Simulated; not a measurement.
# ZrSi3O8: the cell at several levels of theory

How does the equilibrium cell of ZrSi3O8 built on the tetragonal host prototype depend on the functional? It is relaxed with PBE, r2SCAN and PBEsol. This is a trial cell built on a prototype, not taken from a measured structure, and it needn't be the compound's ground state.

The runs shown are made with an electronic-structure code. PAW datasets, plane waves, zero pressure. Computed, not measured; no magnetism was allowed, and the structure may never have been made.

### Step 1. Starting point

This is the cell as the run starts from it, not yet at rest; its lengths are not the crystal's.

The symmetry is Pmm2 (No. 25, orthorhombic); a = 3.092 Å, b = 6.184 Å, c = 4.495 Å in the conventional setting, 7.16 Å³ an atom. Near Si stand 4 O at 1.78 Å; near O stand 1 Zr at 1.78 Å and 1 Si at 1.78 Å; near O stand 2 Si at 1.78 Å.

As a file:

```xyz
12
Lattice="3.0922 0.0000 0.0000 0.0000 6.1845 0.0000 0.0000 0.0000 4.4948" Properties=species:S:1:pos:R:3 pbc="T T T"
Si    1.5461    0.0000    2.2474
Si    0.0000    4.6384    0.0000
O     1.5461    4.6384    1.3610
O     0.0000    0.0000    0.8864
O     0.0000    0.0000    3.1338
O     1.5461    4.6384    3.6084
Zr    1.5461    3.0922    2.2474
Si    0.0000    1.5461    0.0000
O     1.5461    1.5461    1.3610
O     0.0000    3.0922    0.8864
O     0.0000    3.0922    3.1338
O     1.5461    1.5461    3.6084
```

### Step 2. Relaxation with PBE

Contents of input.yaml:

```yaml
crystal:
  lattice:
    - [3.09224225, 0.0, 0.0]
    - [0.0, 6.18448451, 0.0]
    - [0.0, 0.0, 4.49481756]
  atoms:
    - { symbol: Si, position: [0.5, 0.0, 0.5] }
    - { symbol: Si, position: [0.0, 0.75, 0.0] }
    - { symbol: O, position: [0.5, 0.75, 0.30279212] }
    - { symbol: O, position: [0.0, 0.0, 0.19720788] }
    - { symbol: O, position: [0.0, 0.0, 0.69720788] }
    - { symbol: O, position: [0.5, 0.75, 0.80279212] }
    - { symbol: Zr, position: [0.5, 0.5, 0.5] }
    - { symbol: Si, position: [0.0, 0.25, 0.0] }
    - { symbol: O, position: [0.5, 0.25, 0.30279212] }
    - { symbol: O, position: [0.0, 0.5, 0.19720788] }
    - { symbol: O, position: [0.0, 0.5, 0.69720788] }
    - { symbol: O, position: [0.5, 0.25, 0.80279212] }
kpoints:
  mp_grid: { grid: [8, 4, 6] }
hamiltonian:
  xc: pbe
scf:
  occupations: { method: fermi_dirac, width: 0.02 }
relax:
  f_tol: 0.005
  cell: {}
```

The program printed:

```text
Engine: dft, x86_64-unknown-linux-gnu
Pseudopotentials: kind: paw
Pseudopotential: Si, paw, valence charge 4, recommended cutoff 420 eV (normal), Si.paw
Pseudopotential: O, paw, valence charge 6, recommended cutoff 420 eV (normal), O.paw
Pseudopotential: Zr, paw, valence charge 12, recommended cutoff 420 eV (normal), Zr.paw
Functional definition: PBE
  parameter kappa = 0.804
  parameter beta = 0.06672455060314922
  exchange = pbe_x(kappa = kappa, mu = beta*pi^2/3)
  correlation = pbe_c(beta = beta)
Crystal: 12 atoms, lattice volume = 85.959 Å³
Basis set: ecut = 420 eV, 1673 PW (Γ), exchange–correlation on 48×90×64 points (8 copies of the dense FFT grid, shifted against one another)
Bands: 48, of which v1, the nominal top of the filled ones, is band 36 counted from 1 (35 counted from 0)
Symmetry: 4 space group operations
Space group: Pmm2 (ITA 25), of the structure as read, at distance tolerance 4.4e-5 Å
k-points: 60 of 192 (time reversal used)
Non-local potential: Si, projectors of the file, l = 0: 2, l = 1: 2, l = 2: 2
Non-local potential: O, projectors of the file, l = 0: 2, l = 1: 2, l = 2: 1
Non-local potential: Zr, projectors of the file, l = 0: 3, l = 1: 2, l = 2: 2, l = 3: 2
PAW form: soft (Blöchl's): semilocal exchange-correlation on the pseudo side does not see the compensation charge
PAW one-centre angular grid: Si, 110 points (default); XC on 64 Gauss nodes
PAW one-centre angular grid: O, 110 points (default); XC on 64 Gauss nodes
PAW one-centre angular grid: Zr, 590 points (default); XC on 64 Gauss nodes
Initial density: superposition of atomic densities (neutral atoms: chi_scale 0, normalization atom), corrected by the library's trained network
Initial wavefunctions: pseudopotential atomic-orbital guess
Functional: x = pbe(κ = 0.804, μ = 0.2195149727645171), c = pbe(β = 0.06672455060314922)
SCF iter   1: F=—  HF=-10628.734049 eV  |F-HF|=—  |Δ(HF+E_count)|=         —  Δρ=9.44e-3  dr2=4.07e-2  ethr=1.77e-3  ⟨swp⟩=6.8  Hψ=12912  notcnv=0  defer=2
preconditioner: auto → Resta (q_TF=auto, 2.649 Å⁻¹)  ε∞=4.4  [insulator: Δε(μ)=3.368 eV  Ē_g=18.259 eV  σ=0.020 eV  W_gap=1.00  n_scr=24 (ndim 8)  ℏωp=33.5 eV  f_vac=0.001  D(μ)=0.00/eV (n_scr^D=0)  ε∞_Penn≈4.4]
SCF iter   2: F=—  HF=-10628.728764 eV  |F-HF|=—  |Δ(HF+E_count)|=   5.29e-3  Δρ=4.60e-3  dr2=9.84e-3  ethr=5.65e-5  ⟨swp⟩=2.3  Hψ=4993  notcnv=0  defer=420
SCF iter   3: F=—  HF=-10628.727866 eV  |F-HF|=—  |Δ(HF+E_count)|=   8.97e-4  Δρ=1.50e-3  dr2=1.49e-3  ethr=1.37e-5  ⟨swp⟩=2.1  Hψ=4198  notcnv=0  defer=420
SCF iter   4: F=—  HF=-10628.727653 eV  |F-HF|=—  |Δ(HF+E_count)|=   2.14e-4  Δρ=3.58e-4  dr2=9.92e-5  ethr=2.07e-6  ⟨swp⟩=2.0  Hψ=4006  notcnv=0  defer=420
SCF iter   5: F=—  HF=-10628.728034 eV  |F-HF|=—  |Δ(HF+E_count)|=   3.81e-4  Δρ=1.57e-4  dr2=1.31e-5  ethr=1.38e-7  ⟨swp⟩=2.0  Hψ=4552  notcnv=0  defer=420
SCF iter   6: F=—  HF=-10628.728034 eV  |F-HF|=—  |Δ(HF+E_count)|=   3.95e-7  Δρ=4.49e-5  dr2=1.05e-6  ethr=1.82e-8  ⟨swp⟩=2.0  Hψ=4326  notcnv=0  defer=420
SCF iter   7: F=—  HF=-10628.728035 eV  |F-HF|=—  |Δ(HF+E_count)|=   8.43e-7  Δρ=1.34e-5  dr2=1.24e-7  ethr=1.46e-9  ⟨swp⟩=2.0  Hψ=4239  notcnv=0  defer=420
SCF iter   8: F=-10628.728035 eV  HF=-10628.728035 eV  |F-HF|=3.26e-9  |Δ(HF+E_count)|=   1.01e-7  Δρ=5.79e-6  dr2=2.00e-8  ethr=1.39e-10  ⟨swp⟩=4.8  Hψ=9413  notcnv=0
SCF 1 converged in 8 iterations: F = -10628.728035 eV  dr2 = 2.00e-8
relax step   1: F+E_penalty+E_count = -10628.72803460 eV  Δ(F+E_penalty+E_count) = +0.000e0 eV  max|allowed force component| = 9.106e0 eV/Å  Δτ_max = 0.0000 Å  P = +98.131 GPa  Ω = 85.959 Å³  (8 SCF iters, dr2 threshold 1.00e-7 eV, accepted)
[... from here on, the SCF cycles and remarks between the steps are left out, and one step in 2 is shown ...]
relax step   2: F+E_penalty+E_count = -10635.28093159 eV  Δ(F+E_penalty+E_count) = -6.553e0 eV  max|allowed force component| = 2.968e0 eV/Å  Δτ_max = 0.1131 Å  P = +34.172 GPa  Ω = 95.798 Å³  energy of the carried Pulay correction = -5.753e-2 eV  (8 SCF iters, dr2 threshold 1.20e-6 eV, accepted)
relax step   4: F+E_penalty+E_count = -10638.70763939 eV  Δ(F+E_penalty+E_count) = -1.298e0 eV  max|allowed force component| = 1.275e0 eV/Å  Δτ_max = 0.1810 Å  P = -2.163 GPa  Ω = 107.865 Å³  energy of the carried Pulay correction = -1.202e-1 eV  (7 SCF iters, dr2 threshold 1.20e-6 eV, accepted)
relax step   6: F+E_penalty+E_count = -10639.13034781 eV  Δ(F+E_penalty+E_count) = -9.173e-2 eV  max|allowed force component| = 4.849e-1 eV/Å  Δτ_max = 0.0720 Å  P = +0.688 GPa  Ω = 109.168 Å³  energy of the carried Pulay correction = -1.265e-1 eV  (6 SCF iters, dr2 threshold 1.20e-6 eV, accepted)
relax step   8: F+E_penalty+E_count = -10639.17796393 eV  Δ(F+E_penalty+E_count) = -2.408e-2 eV  max|allowed force component| = 3.280e-1 eV/Å  Δτ_max = 0.0235 Å  P = -0.521 GPa  Ω = 109.081 Å³  energy of the carried Pulay correction = -1.261e-1 eV  (6 SCF iters, dr2 threshold 1.20e-6 eV, accepted)
relax step  10: F+E_penalty+E_count = -10639.30796628 eV  Δ(F+E_penalty+E_count) = -8.164e-2 eV  max|allowed force component| = 3.466e-1 eV/Å  Δτ_max = 0.0473 Å  P = -0.447 GPa  Ω = 108.483 Å³  energy of the carried Pulay correction = -1.232e-1 eV  (6 SCF iters, dr2 threshold 1.20e-6 eV, accepted)
relax step  12: F+E_penalty+E_count = -10639.31587622 eV  Δ(F+E_penalty+E_count) = -2.947e-3 eV  max|allowed force component| = 3.149e-1 eV/Å  Δτ_max = 0.0211 Å  P = +0.297 GPa  Ω = 108.083 Å³  energy of the carried Pulay correction = -1.212e-1 eV  (6 SCF iters, dr2 threshold 1.20e-6 eV, accepted)
relax step  14: F+E_penalty+E_count = -10639.32064434 eV  Δ(F+E_penalty+E_count) = -4.768e-3 eV  max|allowed force component| = 7.866e-2 eV/Å  Δτ_max = 0.0133 Å  P = +0.057 GPa  Ω = 108.196 Å³  energy of the carried Pulay correction = -1.218e-1 eV  (11 SCF iters, accepted)
relax step  16: F+E_penalty+E_count = -10639.32094019 eV  Δ(F+E_penalty+E_count) = -2.634e-4 eV  max|allowed force component| = 4.624e-3 eV/Å  Δτ_max = 0.0014 Å  P = +0.045 GPa  Ω = 108.211 Å³  energy of the carried Pulay correction = -1.219e-1 eV  (4 SCF iters, dr2 threshold 7.90e-8 eV, accepted)
relax step  18: F+E_penalty+E_count = -10640.19748084 eV  Δ(F+E_penalty+E_count) = -8.766e-1 eV  max|allowed force component| = 8.474e-2 eV/Å  Δτ_max = 0.0000 Å  P = +9.122 GPa  Ω = 108.222 Å³  stress off target by 1.47e1 GPa  SCF on the basis re-selected at this cell (its energy is not comparable with the rows above)  (10 SCF iters)
relax step  20: F+E_penalty+E_count = -10640.53986089 eV  Δ(F+E_penalty+E_count) = -6.438e-2 eV  max|allowed force component| = 1.071e0 eV/Å  Δτ_max = 0.0846 Å  P = +1.383 GPa  Ω = 116.287 Å³  energy of the carried Pulay correction = -6.206e-2 eV  (7 SCF iters, dr2 threshold 1.20e-6 eV, accepted)
relax step  22: F+E_penalty+E_count = -10640.55093332 eV  Δ(F+E_penalty+E_count) = +1.875e-2 eV  max|allowed force component| = 4.648e-1 eV/Å  Δτ_max = 0.0451 Å  P = -0.024 GPa  Ω = 119.667 Å³  energy of the carried Pulay correction = -9.928e-2 eV  (7 SCF iters, dr2 threshold 1.20e-6 eV, accepted)
relax step  24: F+E_penalty+E_count = -10640.56487832 eV  Δ(F+E_penalty+E_count) = -2.857e-4 eV  max|allowed force component| = 4.417e-2 eV/Å  Δτ_max = 0.0032 Å  P = -0.059 GPa  Ω = 119.257 Å³  energy of the carried Pulay correction = -9.435e-2 eV  (6 SCF iters, dr2 threshold 7.49e-7 eV, accepted)
relax step  26: F+E_penalty+E_count = -10640.56459159 eV  Δ(F+E_penalty+E_count) = -3.861e-5 eV  max|allowed force component| = 6.667e-3 eV/Å  Δτ_max = 0.0007 Å  P = +0.003 GPa  Ω = 119.295 Å³  energy of the carried Pulay correction = -9.481e-2 eV  (6 SCF iters, dr2 threshold 1.40e-8 eV, accepted)
relax step  28: F+E_penalty+E_count = -10640.56470074 eV  Δ(F+E_penalty+E_count) = -1.091e-4 eV  max|allowed force component| = 2.765e-3 eV/Å  Δτ_max = 0.0003 Å  P = +0.000 GPa  Ω = 119.287 Å³  energy of the carried Pulay correction = -9.471e-2 eV  (6 SCF iters, accepted)
relax step  30: F+E_penalty+E_count = -10640.74115342 eV  Δ(F+E_penalty+E_count) = -1.172e-2 eV  max|allowed force component| = 3.274e-1 eV/Å  Δτ_max = 0.0314 Å  P = -0.169 GPa  Ω = 121.418 Å³  energy of the carried Pulay correction = -1.159e-2 eV  (7 SCF iters, dr2 threshold 1.20e-6 eV, accepted)
relax step  32: F+E_penalty+E_count = -10640.73846722 eV  Δ(F+E_penalty+E_count) = +6.402e-3 eV  max|allowed force component| = 1.685e-1 eV/Å  Δτ_max = 0.0095 Å  P = -0.437 GPa  Ω = 125.062 Å³  energy of the carried Pulay correction = -3.556e-2 eV  (6 SCF iters, dr2 threshold 1.20e-6 eV, accepted)
relax step  34: F+E_penalty+E_count = -10640.74271714 eV  Δ(F+E_penalty+E_count) = -8.405e-5 eV  max|allowed force component| = 1.464e-1 eV/Å  Δτ_max = 0.0050 Å  P = -0.098 GPa  Ω = 124.603 Å³  energy of the carried Pulay correction = -3.224e-2 eV  (6 SCF iters, dr2 threshold 1.05e-7 eV, rejected (line search))
relax step  36: F+E_penalty+E_count = -10640.74221105 eV  Δ(F+E_penalty+E_count) = +2.557e-4 eV  max|allowed force component| = 7.325e-3 eV/Å  Δτ_max = 0.0009 Å  P = +0.003 GPa  Ω = 124.817 Å³  energy of the carried Pulay correction = -3.379e-2 eV  (6 SCF iters, dr2 threshold 3.25e-9 eV, rejected (line search))
relax step  38: F+E_penalty+E_count = -10640.78985229 eV  Δ(F+E_penalty+E_count) = -4.743e-2 eV  max|allowed force component| = 4.833e-3 eV/Å  Δτ_max = 0.0000 Å  P = +0.223 GPa  Ω = 124.790 Å³  stress off target by 8.18e-1 GPa  SCF on the basis re-selected at this cell (its energy is not comparable with the rows above)  (8 SCF iters)
relax step  40: F+E_penalty+E_count = -10640.78495476 eV  Δ(F+E_penalty+E_count) = +4.599e-3 eV  max|allowed force component| = 1.493e-1 eV/Å  Δτ_max = 0.0238 Å  P = +0.182 GPa  Ω = 127.145 Å³  energy of the carried Pulay correction = -1.216e-2 eV  (7 SCF iters, dr2 threshold 5.29e-7 eV, accepted)
relax step  42: F+E_penalty+E_count = -10640.78252140 eV  Δ(F+E_penalty+E_count) = -4.808e-4 eV  max|allowed force component| = 1.198e-2 eV/Å  Δτ_max = 0.0019 Å  P = -0.012 GPa  Ω = 127.771 Å³  energy of the carried Pulay correction = -1.574e-2 eV  (5 SCF iters, dr2 threshold 1.10e-7 eV, accepted)
relax step  44: F+E_penalty+E_count = -10640.78271211 eV  Δ(F+E_penalty+E_count) = -9.831e-5 eV  max|allowed force component| = 3.272e-3 eV/Å  Δτ_max = 0.0003 Å  P = +0.015 GPa  Ω = 127.741 Å³  energy of the carried Pulay correction = -1.556e-2 eV  (5 SCF iters, dr2 threshold 3.67e-9 eV, accepted)
relax step  46: F+E_penalty+E_count = -10640.79794395 eV  Δ(F+E_penalty+E_count) = +3.400e-3 eV  max|allowed force component| = 1.122e-2 eV/Å  Δτ_max = 0.0134 Å  P = +0.026 GPa  Ω = 128.746 Å³  energy of the carried Pulay correction = -4.872e-3 eV  (7 SCF iters, dr2 threshold 2.62e-7 eV, accepted)
relax step  48: F+E_penalty+E_count = -10640.79542045 eV  Δ(F+E_penalty+E_count) = +1.507e-4 eV  max|allowed force component| = 4.771e-3 eV/Å  Δτ_max = 0.0002 Å  P = -0.022 GPa  Ω = 129.280 Å³  energy of the carried Pulay correction = -7.585e-3 eV  (5 SCF iters, dr2 threshold 2.99e-9 eV, accepted)
relax step  50: F+E_penalty+E_count = -10640.80152844 eV  Δ(F+E_penalty+E_count) = +2.068e-3 eV  max|allowed force component| = 3.962e-3 eV/Å  Δτ_max = 0.0065 Å  P = +0.016 GPa  Ω = 129.781 Å³  energy of the carried Pulay correction = -2.380e-3 eV  (7 SCF iters, dr2 threshold 2.99e-8 eV, accepted)
relax step  52: F+E_penalty+E_count = -10640.80407231 eV  Δ(F+E_penalty+E_count) = -3.533e-3 eV  max|allowed force component| = 2.372e-3 eV/Å  Δτ_max = 0.0000 Å  P = +0.012 GPa  Ω = 129.991 Å³  stress off target by 6.13e-2 GPa  SCF on the basis re-selected at this cell (its energy is not comparable with the rows above)  (6 SCF iters)
relax step  54: F+E_penalty+E_count = -10640.80436261 eV  Δ(F+E_penalty+E_count) = -1.742e-3 eV  max|allowed force component| = 2.545e-3 eV/Å  Δτ_max = 0.0000 Å  P = +0.012 GPa  Ω = 130.317 Å³  stress off target by 3.75e-2 GPa  SCF on the basis re-selected at this cell (its energy is not comparable with the rows above)  (6 SCF iters)
[... 1 line left out ...]
SCF converged after 6 iterations
Free energy (F): -10640.804363 eV
Harris-Foulkes:  -10640.804363 eV  (|F-HF|=6.73e-11)
Internal energy: -10640.804363 eV  (E = F + TS)
E sigma→0 (E₀):  -10640.804363 eV
Fermi energy:    8.641016 eV
--- Per-component energies (eV) ---
  E_band       = -206.518164
  E_kinetic    = 1892.937493
  E_local      = -4394.354925  (includes V_loc(G=0)·N_el)
  E_nonlocal   = 525.508295
  E_hartree    = 1620.352881
  E_xc         = -925.323125
  E_vxc        = -1095.721564  (∫ρ·V_xc dr)
  E_paw        = -5758.530686  (= ΣΔE_a)
  E_vpaw       = -375.613058  (= ΣTr[D̂ρ^β])
  E_aug_tail   = 0.019846  (compensation charges beyond the density's cutoff)
  E_ewald      = -3601.414141
  E_smearing   = -0.000000  (= −TS)
  E_closure    = -0.000000  (closes the sum)
  Σ components = -10640.804363   (vs F -10640.804363, Δ=0.00e0)
--- Forces (eV/Å), atoms counted from 1 ---
  atom   1  Si     0.00000000     0.00000000     0.00254543
  atom   2  Si    -0.00000000     0.00164992    -0.00083369
  atom   3  O      0.00000000    -0.00027980    -0.00151356
  atom   4  O      0.00000000     0.00000000     0.00076320
  atom   5  O      0.00000000     0.00000000     0.00000064
  atom   6  O      0.00000000     0.00044809     0.00079585
  atom   7  Zr     0.00000000     0.00000000     0.00008375
  atom   8  Si     0.00000000    -0.00164992    -0.00083369
  atom   9  O      0.00000000     0.00027980    -0.00151356
  atom  10  O      0.00000000     0.00000000     0.00062011
  atom  11  O      0.00000000     0.00000000    -0.00090452
  atom  12  O      0.00000000    -0.00044809     0.00079585
  max |Σ_I F_I| component: 5.82e-6 eV/Å
--- Stress (GPa, compression-positive) ---
       -0.003679       0.000000       0.000000
        0.000000       0.001907       0.000000
        0.000000       0.000000       0.037518
  P = ⅓ Tr σ = 0.0119 GPa (0.119 kbar)
--- Band table (eV; the first three rows and the last of 60) ---
[... 4 lines left out ...]
--- Relaxed structure (47 steps of the walk, 43 accepted, 7 SCFs on fresh bases) ---
  F+E_penalty+E_count = -10640.80436261 eV   max|allowed force component| = 2.545e-3 eV/Å   (the final SCF, on the basis selected at the relaxed cell)
  cell:  # Å, volume = 130.3168 Å³
    - [3.5522228197598347, 0.0, 0.0]
    - [0.0, 5.772216874302311, 0.0]
    - [0.0, 0.0, 6.355615250942883]
  atoms:
    - { symbol: Si, position: [0.5, -2.8560925918479954e-19, 0.5956557261841932] }
    - { symbol: Si, position: [3.906451189006956e-34, 0.752979547422543, -0.07583345441548682] }
    - { symbol: O, position: [0.5, 0.7928604799719956, 0.41384675040740043] }
    - { symbol: O, position: [3.1619790711932987e-34, -2.8560925918479954e-19, 0.0645913301423689] }
    - { symbol: O, position: [3.1619790711932987e-34, -2.8560925918479954e-19, 0.6749981666652262] }
    - { symbol: O, position: [0.5, 0.7678905757524119, 0.8333765137398399] }
    - { symbol: Zr, position: [0.5, 0.5, 0.5493755831634399] }
    - { symbol: Si, position: [3.5561113688593523e-34, 0.24702045257745636, -0.07583345441548682] }
    - { symbol: O, position: [0.5, 0.2071395200280048, 0.41384675040740043] }
    - { symbol: O, position: [3.1619790711932987e-34, 0.5, 0.07078310345807311] }
    - { symbol: O, position: [3.1619790711932987e-34, 0.5, 0.701816470923191] }
    - { symbol: O, position: [0.5, 0.23210942424758838, 0.8333765137398399] }
```

Run time: 1.7 min. Hardware: 1 × NVIDIA H100 80GB HBM3 with 2 threads of AMD EPYC 7R13 (Zen 3), shared host; peak host memory 1.3 GiB.

The path of the relaxation: (the first and last twelve)

```
step  energy change (meV/atom)  largest force (eV/Å)  pressure (GPa)  volume (Å³/atom)
   1                       0.0                9.1064           98.13             7.163
   2                    -546.1                2.9682           34.17             7.983
   3                    -723.5                2.6611            7.52             8.596
   4                    -831.6                1.2755           -2.16             8.989
   5                    -859.2                1.0243           -0.56             9.152
   6                    -866.9                0.4849            0.69             9.097
   7                    -868.8                0.3013           -0.51             9.101
   8                    -870.8                0.3280           -0.52             9.090
   9                    -874.9                0.6198            2.57             8.978
  10                    -881.7                0.3466           -0.45             9.040
  11                    -882.1                0.2489            0.37             9.013
  12                    -882.3                0.3149            0.30             9.007
  43                   -1004.5                0.0077            0.01            10.646
  44                   -1004.6                0.0033            0.02            10.645
  45                   -1006.1                0.0045            0.09            10.645
  46                   -1005.8                0.0112            0.03            10.729
  47                   -1005.6                0.0069            0.03            10.771
  48                   -1005.6                0.0048           -0.02            10.773
  49                   -1006.3                0.0045            0.01            10.773
  50                   -1006.1                0.0040            0.02            10.815
  51                   -1006.0                0.0025            0.00            10.833
  52                   -1006.3                0.0024            0.01            10.833
  53                   -1006.2                0.0024           -0.01            10.860
  54                   -1006.4                0.0025            0.01            10.860
```

A star marks a trial step that the optimiser took back.

Steps 45, 49, 52, 54 solve the same cell on a plane-wave basis chosen anew, so the energy can jump there without a move.

The table lists every geometry solved, with passes on a fresh basis, whose energies don't compare exactly with the rows above.

Edges and angles are those of the input's own cell, so that the axes keep their names.

|  | before | after | change |
| --- | --- | --- | --- |
| a (Å) | 3.092 | 3.552 | +14.88 % |
| b (Å) | 6.184 | 5.772 | -6.67 % |
| c (Å) | 4.495 | 6.356 | +41.40 % |
| α (°) | 90.000 | 90.000 | +0.00 % |
| β (°) | 90.000 | 90.000 | +0.00 % |
| γ (°) | 90.000 | 90.000 | +0.00 % |
| volume (Å³/atom) | 7.163 | 10.860 | +51.60 % |
| shortest distance (Å) | 1.782 | 1.663 | -6.70 % |
| space group | Pmm2 | Pmm2 | same |

[end of part 1 of 3]
